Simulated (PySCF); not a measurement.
# [Ra(H2O)8]2+: forces at shaken geometries

Aim: move all atoms of relaxed [Ra(H2O)8]2+ at random and read energies and forces. It is a constructed species; whether it can be made isn't addressed.

Program: PySCF 2.14.0. Level of theory: B3LYP, Ra CRENBL with ECP78, O def2-SVP, H def2-SVP; scalar-relativistic core potentials, no spin–orbit coupling. These are calculated values, not measurements.

1 further run of the same task is left out (for a known fault of the program).

### Step 1. The starting structure

25 atoms, charge 2, spin multiplicity 1.

Bond lengths: Ra1–O2 2.911 Å, Ra1–O5 2.911 Å, Ra1–O8 2.911 Å, Ra1–O11 2.911 Å, Ra1–O14 2.911 Å, Ra1–O17 2.911 Å, Ra1–O20 2.911 Å, Ra1–O23 2.911 Å, O2–H3 0.970 Å, O2–H4 0.970 Å, O5–H6 0.970 Å, O5–H7 0.970 Å, O8–H9 0.970 Å, O8–H10 0.970 Å, O11–H12 0.970 Å, O11–H13 0.970 Å, O14–H15 0.970 Å, O14–H16 0.970 Å and more. Angles: O2–Ra1–O5 70.5°, O2–Ra1–O8 109.4°, O2–Ra1–O11 70.5°, O2–Ra1–O14 70.6°, O2–Ra1–O17 109.7°, O2–Ra1–O20 179.8°, O2–Ra1–O23 109.3°, O5–Ra1–O8 70.5°, O5–Ra1–O11 109.4°, O5–Ra1–O14 109.3°, O5–Ra1–O17 70.6°, O5–Ra1–O20 109.7°, O5–Ra1–O23 179.8°, O8–Ra1–O11 70.5°, O8–Ra1–O14 179.8°, O8–Ra1–O17 109.3°, O8–Ra1–O20 70.6°, O8–Ra1–O23 109.7° and more.

As a file:

```csv
atom,x (Å),y (Å),z (Å)
Ra1,0.0000,0.0000,0.0000
O2,2.3754,-0.0053,1.6829
H3,2.5358,-0.5648,2.4588
H4,3.1875,0.5177,1.5952
O5,0.0053,2.3754,1.6829
H6,0.5648,2.5358,2.4588
H7,-0.5177,3.1875,1.5952
O8,-2.3754,0.0053,1.6829
H9,-2.5358,0.5648,2.4588
H10,-3.1875,-0.5177,1.5952
O11,-0.0053,-2.3754,1.6829
H12,-0.5648,-2.5358,2.4588
H13,0.5177,-3.1875,1.5952
O14,2.3754,0.0053,-1.6829
H15,3.1875,-0.5177,-1.5952
H16,2.5358,0.5648,-2.4588
O17,-0.0053,2.3754,-1.6829
H18,0.5177,3.1875,-1.5952
H19,-0.5648,2.5358,-2.4588
O20,-2.3754,-0.0053,-1.6829
H21,-3.1875,0.5177,-1.5952
H22,-2.5358,-0.5648,-2.4588
O23,0.0053,-2.3754,-1.6829
H24,-0.5177,-3.1875,-1.5952
H25,0.5648,-2.5358,-2.4588
```

Formal oxidation states: Ra +2. Its vibrations showed it to be a saddle point, relaxed within its symmetry.

Its energy there is -634.788923 Eh.

### Step 2. Atoms moved at random, σ = 0.06 Å

run.py (the lines that set the calculation) reads:

```python
mol = gto.M(atom='''
Ra    -0.05365     0.11439    -0.12880
O      2.44744     0.03996     1.67423
H      2.63528    -0.53414     2.38573
H      3.16720     0.46802     1.56504
O     -0.04455     2.39833     1.71874
H      0.65326     2.51674     2.41702
H     -0.60439     3.19131     1.58470
O     -2.48520    -0.10161     1.68925
H     -2.55707     0.46285     2.42017
H     -3.20776    -0.58615     1.65855
O      0.06934    -2.37873     1.50058
H     -0.52221    -2.57394     2.56881
H      0.48392    -3.22179     1.50665
O      2.41974    -0.03582    -1.61434
H      3.15938    -0.58394    -1.64742
H      2.43769     0.64294    -2.45621
O      0.05239     2.41457    -1.70037
H      0.50608     3.22072    -1.52297
H     -0.54228     2.70079    -2.42825
O     -2.42392    -0.03061    -1.69311
H     -3.22110     0.57080    -1.60075
H     -2.53384    -0.52664    -2.39203
O      0.06787    -2.42284    -1.60373
H     -0.49883    -3.23513    -1.45938
H      0.59523    -2.51010    -2.44209''',
    basis={'Ra': 'CRENBL', 'O': 'def2-SVP', 'H': 'def2-SVP'},
    ecp={'Ra': 'CRENBL'},
    charge=2, spin=0)
mf = dft.RKS(mol, xc='B3LYP')
mf.grids.atom_grid = (50, 194)
mf = mf.density_fit()  # fitting sets: Ra AutoAux, O def2-universal-JKFIT, H def2-universal-JKFIT
mf.conv_tol = 1e-08; mf.max_cycle = 55
mf.kernel(dm0)  # dm0: the density of the relaxed state
```

Run with:

```bash
$ OMP_NUM_THREADS=4 python run.py
```

What it wrote:

```text
init E= -634.616830197345
  HOMO = -0.556384620815389  LUMO = -0.313303813163948  gap/eV = 6.61457
cycle= 1 E= -634.661952910618  delta_E= -0.0451  |g|= 0.256  |ddm|= 0.765
  HOMO = -0.500680983338093  LUMO = -0.259012322465921  gap/eV = 6.57614
cycle= 2 E= -634.652591712939  delta_E= 0.00936  |g|= 0.348  |ddm|= 0.523
  HOMO = -0.556002952118398  LUMO = -0.263738865842706  gap/eV = 7.95291
cycle= 3 E= -634.674478302434  delta_E= -0.0219  |g|= 0.058  |ddm|= 0.276
  HOMO = -0.549309452361244  LUMO = -0.264045713348962  gap/eV = 7.76242
cycle= 4 E= -634.675097971257  delta_E= -0.00062  |g|= 0.0154  |ddm|= 0.0491
  HOMO = -0.551412952558954  LUMO = -0.26427016383934  gap/eV = 7.81355
cycle= 5 E= -634.675140468423  delta_E= -4.25e-05  |g|= 0.0034  |ddm|= 0.0126
  HOMO = -0.551542888690821  LUMO = -0.264310259864058  gap/eV = 7.81600
cycle= 6 E= -634.675142556294  delta_E= -2.09e-06  |g|= 0.000814  |ddm|= 0.00317
  HOMO = -0.551564118410742  LUMO = -0.264305253548651  gap/eV = 7.81671
cycle= 7 E= -634.675142680211  delta_E= -1.24e-07  |g|= 0.000273  |ddm|= 0.000829
  HOMO = -0.551553848510252  LUMO = -0.264306205324233  gap/eV = 7.81641
cycle= 8 E= -634.675142693565  delta_E= -1.34e-08  |g|= 5.67e-05  |ddm|= 0.000276
  HOMO = -0.551552036784134  LUMO = -0.264305119746967  gap/eV = 7.81639
cycle= 9 E= -634.67514269429  delta_E= -7.25e-10  |g|= 1.41e-05  |ddm|= 7.82e-05
  HOMO = -0.551550685918373  LUMO = -0.264304760880872  gap/eV = 7.81636
Extra cycle  E= -634.675142694288  delta_E= 2.05e-12  |g|= 1.63e-05  |ddm|= 3.09e-05
converged SCF energy = -634.675142694288
```

Run time: 98 s. Hardware: 4 threads of Intel Xeon 6975P-C (Granite Rapids), shared host.

Read off: E = -634.675143 Eh (+3.096 eV from the relaxed state), HOMO -15.01 eV, LUMO -7.19 eV, Mulliken charge on Ra1 +0.95 e, largest force component 8.706 eV/Å. 

```csv
atom,Fx,Fy,Fz (eV/Å)
Ra1,0.208,-0.684,0.720
O2,-8.706,-3.764,-0.128
H3,0.124,-1.393,1.552
H4,8.404,5.203,-1.530
O5,0.421,-0.312,0.046
H6,-1.150,0.442,-0.779
H7,0.737,-0.200,0.682
O8,6.322,2.568,-1.826
H9,-0.275,1.442,1.978
H10,-5.890,-3.938,-0.224
O11,-3.692,0.509,5.312
H12,2.564,1.221,-4.915
H13,1.088,-1.579,-0.435
O14,-2.949,4.281,-2.646
H15,2.464,-1.484,-0.429
H16,0.410,-2.708,2.991
O17,-1.210,-0.617,-1.011
H18,1.027,1.314,0.513
H19,0.218,-0.424,0.294
O20,0.057,5.532,6.551
H21,1.148,-1.131,-0.327
H22,-1.281,-4.388,-6.340
O23,-0.265,-0.525,-0.447
H24,1.086,1.055,-0.607
H25,-0.861,-0.418,1.007
```

### Step 3. Atoms moved at random, σ = 0.1 Å

run.py (the lines that set the calculation) reads:

```python
mol = gto.M(atom='''
Ra     0.01337     0.01355    -0.11899
O      2.47826    -0.10914     1.62798
H      2.52811    -0.61413     2.49019
H      3.38831     0.68480     1.60954
O     -0.03279     2.32884     1.72486
H      0.53042     2.71232     2.42495
H     -0.54891     3.25876     1.77818
O     -2.42176    -0.03781     1.77546
H     -2.42069     0.62951     2.28737
H     -3.02762    -0.60001     1.64482
O     -0.00669    -2.47925     1.69403
H     -0.66372    -2.69340     2.38921
H      0.51355    -3.21326     1.52691
O      2.55378    -0.07389    -1.70876
H      3.26117    -0.33815    -1.65368
H      2.42283     0.60836    -2.40914
O     -0.16095     2.28715    -1.61587
H      0.43166     3.06793    -1.59949
H     -0.74949     2.70709    -2.40220
O     -2.46644     0.16595    -1.68609
H     -3.17488     0.50738    -1.62084
H     -2.50008    -0.59892    -2.78486
O      0.02104    -2.44516    -1.39003
H     -0.59008    -3.18289    -1.55276
H      0.62160    -2.58562    -2.43080''',
    basis={'Ra': 'CRENBL', 'O': 'def2-SVP', 'H': 'def2-SVP'},
    ecp={'Ra': 'CRENBL'},
    charge=2, spin=0)
mf = dft.RKS(mol, xc='B3LYP')
mf.grids.atom_grid = (50, 194)
mf = mf.density_fit()  # fitting sets: Ra AutoAux, O def2-universal-JKFIT, H def2-universal-JKFIT
mf.conv_tol = 1e-08; mf.max_cycle = 55
mf.kernel(dm0)  # dm0: the density of the relaxed state
```

Run with:

```bash
$ OMP_NUM_THREADS=4 python run.py
```

What it wrote:

```text
init E= -633.994842301775
  HOMO = -0.620942222379672  LUMO = -0.42710371387934  gap/eV = 5.27461
cycle= 1 E= -634.403249126994  delta_E= -0.408  |g|= 0.464  |ddm|= 1.26
  HOMO = -0.474101617086685  LUMO = -0.271194230055869  gap/eV = 5.52139
cycle= 2 E= -634.35683750988  delta_E= 0.0464  |g|= 0.686  |ddm|= 0.908
  HOMO = -0.550472340384395  LUMO = -0.293920779818489  gap/eV = 6.98112
cycle= 3 E= -634.444290968398  delta_E= -0.0875  |g|= 0.0907  |ddm|= 0.548
  HOMO = -0.542683423718344  LUMO = -0.298487652503546  gap/eV = 6.64491
cycle= 4 E= -634.445915260602  delta_E= -0.00162  |g|= 0.0172  |ddm|= 0.078
  HOMO = -0.544060326262321  LUMO = -0.298823410522328  gap/eV = 6.67324
cycle= 5 E= -634.445964565609  delta_E= -4.93e-05  |g|= 0.00761  |ddm|= 0.0186
  HOMO = -0.544383071691778  LUMO = -0.298723698747533  gap/eV = 6.68473
cycle= 6 E= -634.445974862192  delta_E= -1.03e-05  |g|= 0.00147  |ddm|= 0.00655
  HOMO = -0.544362830959414  LUMO = -0.298776381090672  gap/eV = 6.68275
cycle= 7 E= -634.445975300516  delta_E= -4.38e-07  |g|= 0.000452  |ddm|= 0.00181
  HOMO = -0.544382221443712  LUMO = -0.298770788299134  gap/eV = 6.68343
cycle= 8 E= -634.445975335746  delta_E= -3.52e-08  |g|= 0.000146  |ddm|= 0.000427
  HOMO = -0.544368317205106  LUMO = -0.298772387312678  gap/eV = 6.68301
cycle= 9 E= -634.445975339886  delta_E= -4.14e-09  |g|= 4.76e-05  |ddm|= 0.000172
  HOMO = -0.544376971167057  LUMO = -0.298767422321742  gap/eV = 6.68338
Extra cycle  E= -634.445975339118  delta_E= 7.69e-10  |g|= 7.99e-05  |ddm|= 9.76e-05
converged SCF energy = -634.445975339118
```

It took 96 s on 4 threads of Intel Xeon 6975P-C (Granite Rapids), shared host.

It gives: E = -634.445975 Eh (+9.332 eV from the relaxed state), HOMO -14.81 eV, LUMO -8.13 eV, Mulliken charge on Ra1 +0.96 e, largest force component 23.486 eV/Å. 

```csv
atom,Fx,Fy,Fz (eV/Å)
Ra1,0.046,-0.418,1.002
O2,3.552,3.064,0.429
H3,0.384,0.938,-1.046
H4,-4.160,-3.983,0.505
O5,-1.448,4.250,0.938
H6,0.943,-1.314,0.195
H7,0.491,-2.996,-1.184
O8,9.556,-1.088,-5.809
H9,-1.162,7.396,6.376
H10,-8.191,-6.260,-0.697
O11,-2.323,3.138,0.667
H12,0.641,-0.135,-0.418
H13,1.663,-2.767,-0.342
O14,-23.486,9.057,-1.988
H15,22.424,-8.011,1.316
H16,0.876,-0.938,0.613
O17,-1.447,2.791,-3.343
H18,0.298,-0.425,0.636
H19,1.273,-1.985,2.434
O20,16.800,-11.305,-6.001
H21,-16.419,7.515,0.974
H22,-0.322,3.705,5.028
O23,2.662,-0.929,-5.523
H24,-0.207,-0.087,0.441
H25,-2.445,0.787,4.801
```

### Step 4. Results

| σ (Å) | energy rise (eV) | harmonic estimate −½ F·u (eV) | largest force component (eV/Å) |
| --- | --- | --- | --- |
| 0.06 | 3.096 | 2.988 | 8.71 |
| 0.1 | 9.332 | 8.894 | 23.49 |

Every displacement raises the energy. For a harmonic well the rise equals −½ F·u; the two differ by at most 5 % here (a move with σ = 0.1 Å), from anharmonicity, the grid and the small forces left at the relaxed point. These are double-zeta-type bases without diffuse functions. Spin–orbit coupling is left out.
